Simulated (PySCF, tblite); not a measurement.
# C5H8BFO2: geometry, infrared bands and NMR shifts

What infrared bands and NMR shifts should C5H8BFO2 (`OB(O)[C@]12C[C@](F)(C1)C2`) show?

Programs: tblite 0.8.0 and PySCF 2.14.0, with density-fitted response routines of our own. Each step states its level of theory. These are calculated values for one molecule in the gas phase, unless marked as measured. Atoms are numbered from 0 throughout.

## (1) Starting geometry

17 atoms, charge 0, multiplicity 1; geometry from: force field or distance geometry start.

Bonds of the start (Å): O0–B1 1.47, B1–O2 1.46, B1–C3 1.59, C3–C4 1.55, C4–C5 1.54, C5–F6 1.38, C5–C7 1.53, C5–C8 1.54, C7–C3 1.52, C8–C3 1.53, O0–H9 0.99, O2–H10 0.99, C4–H11 1.12, C4–H12 1.12, C7–H13 1.12, C7–H14 1.11, C8–H15 1.11, C8–H16 1.12.

## (2) Geometry optimisation with GFN2-xTB

What the job is given:

```
{"job": {"kind": "relax", "xc": "GFN2-xTB", "basis": "xTB"}, "charge": 0, "multiplicity": 1}
O      2.529800     0.412200     0.954800
B      1.679800    -0.037900    -0.160200
O      2.311500    -0.616600    -1.341300
C      0.099800     0.099900    -0.065900
C     -0.769900    -0.573800     1.029800
C     -1.636000     0.240400     0.050900
F     -3.005000     0.362400     0.138100
C     -0.882400    -0.340400    -1.145900
C     -0.650300     1.415500     0.124200
H      2.611000    -0.378400     1.547000
H      2.354900    -1.585900    -1.159500
H     -0.874300    -1.684800     0.959800
H     -0.674900    -0.160000     2.065400
H     -0.893700     0.270200    -2.083400
H     -0.998600    -1.436500    -1.303300
H     -0.657700     2.109800    -0.741900
H     -0.550900     1.916100     1.121800
```

Run with:

```
> OMP_NUM_THREADS=1 python probes_run.py task.json out
```

This one command runs all jobs of the session in turn.

The log of the run:

```text
step      E/eV     max force
  0    -784.99223    3.730
  1    -785.45054    1.580
  2    -785.61584    0.636
  3    -785.64352    0.503
  4    -785.67421    0.364
  5    -785.68371    0.360
  6    -785.74464    0.698
  7    -785.79532    0.795
  8    -785.83899    0.625
  9    -785.88438    0.607
 10    -785.95476    1.059
 11    -786.03794    2.044
 12    -786.09839    1.855
 13    -785.93236    2.991
 14    -786.29320    0.962
 15    -786.32364    0.644
 16    -786.37424    0.663
 17    -786.47565    1.328
 18    -786.51450    0.506
 19    -786.54704    0.397
 20    -786.58932    0.584
 21    -786.60349    0.399
 22    -786.61290    0.243
 23    -786.62225    0.240
 24    -786.63471    0.265
 25    -786.64811    0.269
 26    -786.65762    0.230
 27    -786.66145    0.119
 28    -786.66304    0.084
 29    -786.66433    0.080
 30    -786.66600    0.091
 31    -786.66786    0.107
 32    -786.66993    0.109
 33    -786.67247    0.135
 34    -786.67594    0.179
 35    -786.68041    0.196
 36    -786.68557    0.187
 37    -786.69112    0.188
 38    -786.69652    0.176
 39    -786.70060    0.138
 40    -786.70262    0.096
 41    -786.70350    0.062
 42    -786.70407    0.095
 43    -786.70459    0.051
 44    -786.70501    0.045
 45    -786.70521    0.027
 46    -786.70526    0.018
 47    -786.70530    0.012
 48    -786.70532    0.009
```

The steps of the relaxation: (not every step is listed)

| step | energy from step 0 (eV) | largest force (eV/Å) |
| --- | --- | --- |
| 0 | 0.0000 | 3.7303 |
| 1 | -0.4583 | 1.5804 |
| 2 | -0.6236 | 0.6361 |
| 3 | -0.6513 | 0.5034 |
| 4 | -0.6820 | 0.3639 |
| 5 | -0.6915 | 0.3603 |
| 6 | -0.7524 | 0.6982 |
| 7 | -0.8031 | 0.7949 |
| 8 | -0.8468 | 0.6251 |
| 11 | -1.0457 | 2.0437 |
| 14 | -1.3010 | 0.9621 |
| 17 | -1.4834 | 1.3275 |
| 20 | -1.5971 | 0.5835 |
| 23 | -1.6300 | 0.2398 |
| 26 | -1.6654 | 0.2296 |
| 29 | -1.6721 | 0.0799 |
| 32 | -1.6777 | 0.1092 |
| 35 | -1.6882 | 0.1962 |
| 38 | -1.7043 | 0.1756 |
| 41 | -1.7113 | 0.0624 |
| 43 | -1.7124 | 0.0515 |
| 44 | -1.7128 | 0.0450 |
| 45 | -1.7130 | 0.0274 |
| 46 | -1.7130 | 0.0179 |
| 47 | -1.7131 | 0.0116 |
| 48 | -1.7131 | 0.0092 |

Close pairs (by a distance rule), those that changed most:

```csv
bond,before (Å),after (Å),change (Å)
O0–B1,1.473,1.352,-0.120
B1–O2,1.459,1.351,-0.108
C8–H16,1.121,1.086,-0.034
O0–H9,0.991,0.958,-0.033
C4–H12,1.119,1.087,-0.033
C7–H13,1.119,1.086,-0.033
C3–C8,1.526,1.558,+0.031
C4–H11,1.118,1.087,-0.031
```

The final coordinates are the input of the step that follows.

## (3) Harmonic vibrations with GFN2-xTB

What the job is given:

```
{"job": {"kind": "ir", "xc": "GFN2-xTB", "basis": "xTB"}, "charge": 0, "multiplicity": 1}
O      2.351142     0.114019     1.031905
B      1.626679    -0.296577    -0.033379
O      2.145365    -0.929957    -1.108418
C      0.070896    -0.016582    -0.016116
C     -0.968150    -0.557171     1.011494
C     -1.741877     0.319014     0.033257
F     -3.087300     0.567712     0.067415
C     -0.980103    -0.334309    -1.114547
C     -0.636241     1.362324     0.140319
H      3.293573    -0.059142     1.024782
H      3.088911    -1.097724    -1.120924
H     -1.165449    -1.625705     0.981296
H     -0.872937    -0.198116     2.032609
H     -0.901396     0.228402    -2.040483
H     -1.180573    -1.384475    -1.307240
H     -0.531865     2.057163    -0.688811
H     -0.517673     1.863155     1.096931
```

The log of the run:

```text
mode    cm-1     km/mol
  1      -9.1      0.10
  2     105.2      0.85
  3     122.1      1.52
  4     311.4     16.73
  5     311.8      6.85
  6     361.4     21.56
  7     430.8      0.34
  8     531.8     14.84
  9     535.0      3.83
 10     553.0     52.68
 11     562.6      0.88
 12     573.0     53.32
 13     608.9    316.05
 14     648.7      6.37
 15     862.9      2.97
 16     871.6      6.49
 17     916.0    268.89
 18     941.7      0.00
 19     945.0      0.73
 20     953.0     83.62
 21     969.0      0.04
 22    1040.3     41.35
 23    1061.6      0.44
 24    1065.4      1.38
 25    1092.5      3.84
 26    1098.1      3.55
 27    1142.1      0.46
 28    1142.4      0.64
 29    1181.7      2.57
 30    1185.6     11.65
 31    1194.7     66.10
 32    1269.4    482.52
 33    1272.5    173.04
 34    1354.2    208.10
 35    1483.6      0.06
 36    1487.1      0.18
 37    1531.8     21.59
 38    3010.7     20.00
 39    3017.0      3.68
 40    3019.7     69.93
 41    3024.0     70.77
 42    3024.5     77.57
 43    3025.6     35.96
 44    3594.5      2.22
 45    3599.4      3.74
```

Which atoms move in the most intense modes:

| cm⁻¹ | km/mol | atoms |
| --- | --- | --- |
| 609 | 316.1 | B1 44 %, H10 17 %, H9 15 %, O2 10 % |
| 916 | 268.9 | H10 44 %, H9 42 % |
| 953 | 83.6 | O0 17 %, O2 17 %, H9 15 %, H10 14 % |
| 1269 | 482.5 | B1 72 %, O2 13 %, O0 13 % |
| 1272 | 173.0 | C5 49 % |
| 1354 | 208.1 | C3 50 %, B1 26 % |
| 3024 | 70.8 | H13 30 %, H12 26 %, H14 25 % |
| 3024 | 77.6 | H13 49 %, H14 38 % |

## (4) Nuclear shieldings: PBE0/pcSseg-1

The job, as its differences from that of step 3:

```diff
@@ -1,2 +1,2 @@
-{"job": {"kind": "ir", "xc": "GFN2-xTB", "basis": "xTB"}, "charge": 0, "multiplicity": 1}
+{"job": {"kind": "nmr", "xc": "PBE0", "basis": "pcSseg-1"}, "charge": 0, "multiplicity": 1}
 O      2.351142     0.114019     1.031905
```

Method: GIAO PBE0/pcSseg-1 NMR shielding, non-relativistic, gas phase.

The log of the run:

```text
coarse grid: 14736 points
cycle   1  E = -469.7196369287  dE =  1.638e+00  |g| = 9.605e-01  |ddm| = 3.705e+00
cycle   2  E = -469.6071445093  dE =  1.125e-01  |g| = 1.280e+00  |ddm| = 1.602e+00
cycle   3  E = -469.8839861485  dE = -2.768e-01  |g| = 7.867e-02  |ddm| = 9.281e-01
cycle   4  E = -469.8849682722  dE = -9.821e-04  |g| = 4.161e-02  |ddm| = 9.068e-02
cycle   5  E = -469.8853515203  dE = -3.832e-04  |g| = 1.031e-02  |ddm| = 4.089e-02
cycle   6  E = -469.8853694514  dE = -1.793e-05  |g| = 3.214e-03  |ddm| = 8.968e-03
cycle   7  E = -469.8853709249  dE = -1.473e-06  |g| = 6.490e-04  |ddm| = 2.663e-03
final grid: 144248 points
cycle   8  E = -469.9644955167  dE = -6.048e-05  |g| = 1.098e-02  |ddm| = 4.445e-02
cycle   9  E = -469.9644679949  dE =  2.752e-05  |g| = 1.624e-02  |ddm| = 2.041e-02
cycle  10  E = -469.9645218409  dE = -5.385e-05  |g| = 1.219e-03  |ddm| = 1.193e-02
cycle  11  E = -469.9645220665  dE = -2.255e-07  |g| = 3.253e-04  |ddm| = 1.176e-03
cycle  12  E = -469.9645220818  dE = -1.531e-08  |g| = 7.509e-05  |ddm| = 2.837e-04
cycle  13  E = -469.9645220828  dE = -1.002e-09  |g| = 2.501e-05  |ddm| = 8.189e-05
cycle  14  E = -469.9645220829  dE = -1.087e-10  |g| = 5.667e-06  |ddm| = 1.937e-05
converged SCF energy = -469.9645220829

GIAO shielding tensors (ppm)
atom      isotropic    diamagn.    paramagn.     s11        s22        s33       span
  0 O      217.731     385.201    -167.470    128.445    261.552    263.197    134.752
  1 B       73.673     192.522    -118.849     60.728     68.520     91.771     31.043
  2 O      213.408     385.093    -171.685    127.742    255.256    257.227    129.485
  3 C      173.869     251.715     -77.846    170.183    172.603    178.821      8.638
  4 C      128.192     252.705    -124.513    124.357    127.004    133.216      8.859
  5 C      111.520     250.804    -139.284     79.470     80.080    175.011     95.541
  6 F      315.542     468.567    -153.025    265.489    276.183    404.954    139.465
  7 C      130.932     252.729    -121.797    128.383    129.890    134.524      6.141
  8 C      128.526     252.685    -124.159    124.804    127.383    133.390      8.586
  9 H       28.268      29.702      -1.434     22.573     22.952     39.280     16.707
 10 H       28.243      29.677      -1.434     22.587     22.933     39.210     16.623
 11 H       29.795      31.546      -1.751     26.550     27.125     35.711      9.161
 12 H       29.668      31.598      -1.930     26.488     27.100     35.415      8.927
 13 H       29.833      31.670      -1.837     26.801     26.985     35.712      8.911
 14 H       29.821      31.680      -1.858     26.822     26.956     35.686      8.865
 15 H       29.812      31.548      -1.736     26.570     27.125     35.740      9.170
 16 H       29.675      31.615      -1.941     26.511     27.092     35.421      8.910
```

It took 48 s on 1 thread of Arm Neoverse V1, shared host; peak memory 0.85 GiB.

Shifts follow as δ = σ(reference) − σ, with reference shieldings (ppm) from runs at the same level and on the same kind of geometry: ¹H TMS 31.72, ¹³C TMS 186.9, ¹⁹F CFCl3 170.9, ¹⁷O H2O 336.1, ¹¹B BF3·OEt2 100.1. The references are single molecules in the gas phase, so shifts against H2O, NH3, PH3, H3PO4 or CFCl3 are not on the usual liquid scales and can be off by tens of ppm. Atoms listed in one row are averaged.

```csv
atoms,environment,σ (ppm),δ (ppm),δ scaled to CDCl3
C5,fully substituted sp3 carbon bonded to F,111.5,75.4,71.7
"C4, C7, C8",sp3 CH2 in a ring,129.2,57.7,54.4
C3,fully substituted sp3 carbon bonded to B,173.9,13.1,10.8
"H9, H10",hydrogen on an oxygen bonded to B,28.26,3.46,–
"H11, H12, H13, H14, H15, H16",hydrogen on an sp3 CH2 in a ring,29.77,1.95,1.94
"O0, O2","oxygen bonded to B, H",215.6,120.5,–
B1,"boron bonded to C, 2 O",73.7,26.4,–
F6,fluorine on an sp3 carbon,315.5,-144.6,–
```

The scaled column applies a straight-line fit of computed shieldings to shifts measured in CDCl3, and one for carbons that bear F (root-mean-square error 0.16 ppm for H, 1.9 ppm for C).

Charges from the same density, by scheme (e):

| atoms | Mulliken | IAO | Hirshfeld | ESP fit |
| --- | --- | --- | --- | --- |
| O0, O2 | -0.39 | -0.54 | -0.26 | -0.71 |
| B1 | 0.55 | 0.50 | 0.25 | 0.58 |
| C3 | -0.49 | -0.10 | -0.05 | 0.25 |
| C4, C7, C8 | -0.11 | -0.27 | -0.08 | -0.45 |
| C5 | 0.17 | 0.32 | 0.09 | 0.55 |
| F6 | -0.30 | -0.31 | -0.13 | -0.29 |

Mayer bond orders: O0–B1 1.28, B1–O2 1.28, B1–C3 0.87, C3–C4 0.93, C4–C5 0.95, C5–F6 0.95, C5–C7 0.95, C5–C8 0.95, C7–C3 0.93, C8–C3 0.93.

Ring of atoms C3, C4, C5, C7: NICS(0) -19.5, NICS(1) -19.6, NICS(1)zz -16.7 ppm (means of both faces; NICS(1) differs between them: -34.4 and -4.8).

The two faces differ (NICS(1)zz -5.0 and -28.4 ppm).

In rings of three or four atoms NICS is ruled by the nearby σ bonds, so it says little on aromaticity.

Ring of atoms C3, C4, C5, C8: NICS(0) -19.4, NICS(1) -19.8, NICS(1)zz -17.2 ppm (means of both faces; NICS(1) differs between them: -34.9 and -4.6).

The two faces differ (NICS(1)zz -4.7 and -29.7 ppm).

In rings of three or four atoms NICS is ruled by the nearby σ bonds, so it says little on aromaticity.

## (5) What came out

```
                                                               quantity                  value
                              strongest single infrared mode (GFN2-xTB)  1269 cm⁻¹, 483 km/mol
                                           zero-point energy (GFN2-xTB)          81.5 kcal/mol
¹³C shifts against TMS (PBE0/pcSseg-1, means over atoms taken as alike)   75.4, 57.7, 13.1 ppm
 ¹H shifts against TMS (PBE0/pcSseg-1, means over atoms taken as alike)         3.46, 1.95 ppm
¹⁷O shifts against H2O (PBE0/pcSseg-1, means over atoms taken as alike)              120.5 ppm
                            ¹¹B shifts against BF3·OEt2 (PBE0/pcSseg-1)               26.4 ppm
                               ¹⁹F shifts against CFCl3 (PBE0/pcSseg-1)             -144.6 ppm
```

What this shows: Over 48 steps the energy fell by 1.713 eV; of the close pairs, O0–B1 changed most, 1.473 to 1.352 Å. The lowest mode is slightly imaginary (9i cm⁻¹), a soft motion within the noise of the Hessian, so the minimum is not strictly shown. GFN2-xTB is a fitted tight-binding method: band positions and strengths are rough. Its intensities can rank the bands wrongly. The most deshielded carbon is C5 (fully substituted sp3 carbon bonded to F), at 75.4 ppm: deshielded by the electronegative neighbour.
